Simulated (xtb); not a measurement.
**C4H13NSi (SiMe3(NHMe)) at GFN0-xTB**

Aim: the energy change on altering one bond length of C4H13NSi (SiMe3(NHMe)) at GFN0-xTB, from 2 runs. 

The calculation is run with xtb 6.7.1.

7 further runs of the same task are left out: 7 set aside as unsound or not needed.

## 1. The molecule

C4H13NSi: 19 atoms, total charge 0, spin state singlet. As SMILES, `CN[Si](C)(C)C`. The shape is that of a GFN2-xTB optimisation. This is one conformer, not always the lowest.

Some bond lengths: Si1–C2 1.906 Å, Si1–C6 1.916 Å, Si1–C10 1.901 Å, Si1–N14 1.731 Å, N14–C15 1.445 Å, C2–H3 1.085 Å, C2–H4 1.085 Å, C2–H5 1.086 Å, C6–H7 1.086 Å, C6–H8 1.087 Å, C6–H9 1.086 Å, C10–H11 1.085 Å, C10–H12 1.084 Å, C10–H13 1.084 Å, N14–H16 1.009 Å, C15–H17 1.096 Å. Some angles: C2–Si1–C6 108.4°, C2–Si1–C10 111.4°, C2–Si1–N14 107.5°, C6–Si1–C10 109.7°, C6–Si1–N14 114.6°, C10–Si1–N14 105.3°, Si1–N14–C15 123.8°, Si1–C2–H3 111.2°, Si1–C2–H4 111.2°, Si1–C2–H5 111.6°.

## 2. Energy and gradient at GFN0-xTB

Contents of .CHRG:

```
0
```

Contents of .UHF:

```
0
```

Contents of geom.xyz:

```xyz
19
C4H13NSi
Si     0.004510     0.402380    -0.014680
C      0.077850     0.379550     1.890010
H     -0.913100     0.277120     2.320350
H      0.512220     1.295600     2.277510
H      0.682340    -0.443930     2.257310
C      1.797210     0.443340    -0.688920
H      2.335410     1.325560    -0.356380
H      1.813200     0.443710    -1.775430
H      2.359730    -0.424580    -0.356340
C     -0.953320     1.915730    -0.652590
H     -0.972450     1.950070    -1.736970
H     -0.492370     2.834130    -0.306250
H     -1.979980     1.910810    -0.303370
N     -0.922740    -0.971150    -0.515930
C     -0.553520    -2.338010    -0.227290
H     -1.416880    -0.903630    -1.393140
H      0.173480    -2.740640    -0.942340
H     -0.112600    -2.379780     0.765220
H     -1.439000    -2.976300    -0.240780
```

On the command line:

```bash
xtb geom.xyz --gfn 0 --grad | tee xtb.out
```

What it wrote:

```text
* xtb version 6.7.1
   ID    Z sym.   atoms
    1   14 Si     1
    2    6 C      2, 6, 10, 15
    3    1 H      3-5, 7-9, 11-13, 16-19
    4    7 N      14

           -------------------------------------------------
          |                Calculation Setup                |
           -------------------------------------------------

          program call               : xtb geom.xyz --gfn 0 --grad
          coordinate file            : geom.xyz
          omp threads                :                     1

           -------------------------------------------------
          |                 G F N 0 - x T B                 |
           -------------------------------------------------

      * Hamiltonian:
        H0-scaling (s, p, d)           2.000000    2.486800    2.270000
        zeta-weighting                 1.000000
      * Dispersion:
        s8                             2.850000
        a1                             0.800000
        a2                             4.600000
        s9                             0.000000
      * Repulsion:
        kExp                           1.500000
        rExp                           1.000000
      * Coulomb:
        alpha                          0.000000
        third order                    atomic
        anisotropic                    false
      * Polar bond correction:
        rad-shift                      0.053700
        strength                      -0.012900
        en-exp                         3.484700
        en-scale                       0.509700

          ...................................................
          :                      SETUP                      :
          :.................................................:
          :  # basis functions                  56          :
          :  # atomic orbitals                  55          :
          :  # shells                           39          :
          :  # electrons                        38          :
          :  electronic temp.          300.0000000     K    :
          :  accuracy                    1.0000000          :
          :  -> integral cutoff          0.2500000E+02      :
          :  -> integral neglect         0.1000000E-07      :
          ...................................................
  Checking positiv definite overlap ...  done.

         #    Occupation            Energy/Eh            Energy/eV
      -------------------------------------------------------------
         1        2.0000           -0.6918103             -18.8251
       ...           ...                  ...                  ...
        13        2.0000           -0.5240065             -14.2589
        14        2.0000           -0.5217573             -14.1977
        15        2.0000           -0.5130554             -13.9609
        16        2.0000           -0.4767080             -12.9719
        17        2.0000           -0.4429376             -12.0529
        18        2.0000           -0.4384124             -11.9298
        19        2.0000           -0.4264232             -11.6036 (HOMO)
        20                         -0.1951760              -5.3110 (LUMO)
        21                         -0.1924331              -5.2364
        22                         -0.1822556              -4.9594
        23                         -0.1609148              -4.3787
        24                         -0.1531494              -4.1674
       ...                                ...                  ...
        55                          0.6579890              17.9048
      -------------------------------------------------------------
                  HL-Gap            0.2312472 Eh            6.2926 eV
             Fermi-level            0.0000000 Eh            0.0000 eV

 EHT (total)                   0 d,  0 h,  0 min,  0.007 sec
 EHT setup                      ...        0 min,  0.000 sec (  1.806%)
 Coordination number            ...        0 min,  0.000 sec (  0.975%)
 EEQ model density              ...        0 min,  0.000 sec (  1.281%)
 D4 Dispersion                  ...        0 min,  0.000 sec (  3.557%)
 Integral evaluation            ...        0 min,  0.002 sec ( 32.513%)
 Cholesky factorization         ...        0 min,  0.000 sec (  0.934%)
 Zeroth order Hamiltonian       ...        0 min,  0.001 sec ( 10.151%)
 Gradient calculation           ...        0 min,  0.003 sec ( 47.128%)

         :::::::::::::::::::::::::::::::::::::::::::::::::::::
         ::                     SUMMARY                     ::
         :::::::::::::::::::::::::::::::::::::::::::::::::::::
         :: total energy             -20.432489118161 Eh    ::
         :: gradient norm              0.027428223777 Eh/a0 ::
         :: HOMO-LUMO gap              6.292556933339 eV    ::
         ::.................................................::
         :: H0 energy                -20.585081680640 Eh    ::
         :: repulsion energy           0.317165551799 Eh    ::
         :: electrostat energy        -0.145890168539 Eh    ::
         :: -> Gsolv                   0.000000000000 Eh    ::
         ::    -> Gsasa                0.000000000000 Eh    ::
         ::    -> Gshift               0.000000000000 Eh    ::
         :: dispersion energy         -0.005988185042 Eh    ::
         :: short-range corr.         -0.012694635739 Eh    ::
         :: add. restraining           0.000000000000 Eh    ::
         :: total charge               0.000000000000 e     ::
         :::::::::::::::::::::::::::::::::::::::::::::::::::::

           -------------------------------------------------
          |                Property Printout                |
           -------------------------------------------------

    * Orbital Energies and Occupations

         #    Occupation            Energy/Eh            Energy/eV
      -------------------------------------------------------------
         1        2.0000           -0.6918103             -18.8251
       ...           ...                  ...                  ...
         7        2.0000           -0.5469878             -14.8843
         8        2.0000           -0.5379051             -14.6371
         9        2.0000           -0.5305049             -14.4358
        10        2.0000           -0.5295621             -14.4101
        11        2.0000           -0.5291560             -14.3991
        12        2.0000           -0.5243335             -14.2678
        13        2.0000           -0.5240065             -14.2589
        14        2.0000           -0.5217573             -14.1977
        15        2.0000           -0.5130554             -13.9609
        16        2.0000           -0.4767080             -12.9719
        17        2.0000           -0.4429376             -12.0529
        18        2.0000           -0.4384124             -11.9298
        19        2.0000           -0.4264232             -11.6036 (HOMO)
        20                         -0.1951760              -5.3110 (LUMO)
        21                         -0.1924331              -5.2364
        22                         -0.1822556              -4.9594
        23                         -0.1609148              -4.3787
        24                         -0.1531494              -4.1674
        25                         -0.1504498              -4.0939
        26                         -0.1492410              -4.0611
        27                         -0.1361315              -3.7043
        28                         -0.1124557              -3.0601
        29                         -0.1033373              -2.8120
        30                         -0.0921731              -2.5082
       ...                                ...                  ...
        55                          0.6579890              17.9048
      -------------------------------------------------------------
                  HL-Gap            0.2312472 Eh            6.2926 eV
             Fermi-level            0.0000000 Eh            0.0000 eV

     #   Z          covCN         q      C6AA      α(0)
     1  14 Si       3.469     0.789   131.669    21.514
     2   6 C        3.649    -0.638    41.255     9.328
     3   1 H        0.925     0.187     1.166     1.689
     4   1 H        0.925     0.157     1.343     1.812
     5   1 H        0.925     0.171     1.260     1.755
     6   6 C        3.647    -0.664    42.317     9.449
     7   1 H        0.925     0.165     1.294     1.779
     8   1 H        0.925     0.176     1.227     1.732
     9   1 H        0.925     0.176     1.230     1.734
    10   6 C        3.650    -0.660    42.125     9.425
    11   1 H        0.925     0.173     1.248     1.747
    12   1 H        0.925     0.163     1.305     1.787
    13   1 H        0.925     0.187     1.168     1.690
    14   7 N        2.588    -1.010    51.169    10.709
    15   6 C        3.709     0.105    21.226     6.662
    16   1 H        0.861     0.366     0.547     1.158
    17   1 H        0.924     0.041     2.440     2.443
    18   1 H        0.925     0.062     2.178     2.308
    19   1 H        0.924     0.055     2.263     2.353

 Mol. C6AA /au·bohr⁶  :       3330.375178
 Mol. C8AA /au·bohr⁸  :      96833.011167
 Mol. α(0) /au        :         91.072847

Wiberg/Mayer (AO) data.
largest (>0.10) Wiberg bond orders for each atom

 ---------------------------------------------------------------------------
     #   Z sym  total        # sym  WBO       # sym  WBO       # sym  WBO
 ---------------------------------------------------------------------------
     1  14 Si   4.101 --    10 C    0.968     2 C    0.962    14 N    0.962
                             6 C    0.957
     2   6 C    3.902 --     1 Si   0.962     4 H    0.962     3 H    0.961
                             5 H    0.961
     3   1 H    0.984 --     2 C    0.961
     4   1 H    0.984 --     2 C    0.962
     5   1 H    0.983 --     2 C    0.961
     6   6 C    3.901 --     7 H    0.963     8 H    0.961     9 H    0.961
                             1 Si   0.957
     7   1 H    0.984 --     6 C    0.963
     8   1 H    0.985 --     6 C    0.961
     9   1 H    0.984 --     6 C    0.961
    10   6 C    3.903 --     1 Si   0.968    13 H    0.960    11 H    0.960
                            12 H    0.960
    11   1 H    0.984 --    10 C    0.960
    12   1 H    0.984 --    10 C    0.960
    13   1 H    0.984 --    10 C    0.960
    14   7 N    2.973 --    15 C    0.983     1 Si   0.962    16 H    0.960
    15   6 C    3.945 --    14 N    0.983    19 H    0.982    17 H    0.980
                            18 H    0.979
    16   1 H    0.972 --    14 N    0.960
    17   1 H    0.987 --    15 C    0.980
    18   1 H    0.985 --    15 C    0.979
    19   1 H    0.991 --    15 C    0.982
 ---------------------------------------------------------------------------

Topologies differ in total number of bonds
Writing topology from bond orders to xtbtopo.mol

 dipole moment from electron density (au)
     X       Y       Z
   0.2289  -0.0992  -0.2734  total (Debye):    0.941

           -------------------------------------------------
          | TOTAL ENERGY              -20.432489118161 Eh   |
          | GRADIENT NORM               0.027428223777 Eh/α |
          | HOMO-LUMO GAP               6.292556933339 eV   |
           -------------------------------------------------

------------------------------------------------------------------------
------------------------------------------------------------------------
 total:
 * wall-time:     0 d,  0 h,  0 min,  0.020 sec
 *  cpu-time:     0 d,  0 h,  0 min,  0.020 sec
 * ratio c/w:     1.000 speedup
 SCF:
 * wall-time:     0 d,  0 h,  0 min,  0.007 sec
 *  cpu-time:     0 d,  0 h,  0 min,  0.007 sec
 * ratio c/w:     1.000 speedup
```

Standard error:

```text
normal termination of xtb
```

Wall time 0.046 s (1 thread of Intel Xeon Platinum 8259CL at 2.50GHz (Skylake/Cascade Lake), shared host).

(Part 1 of 2 ends here.)
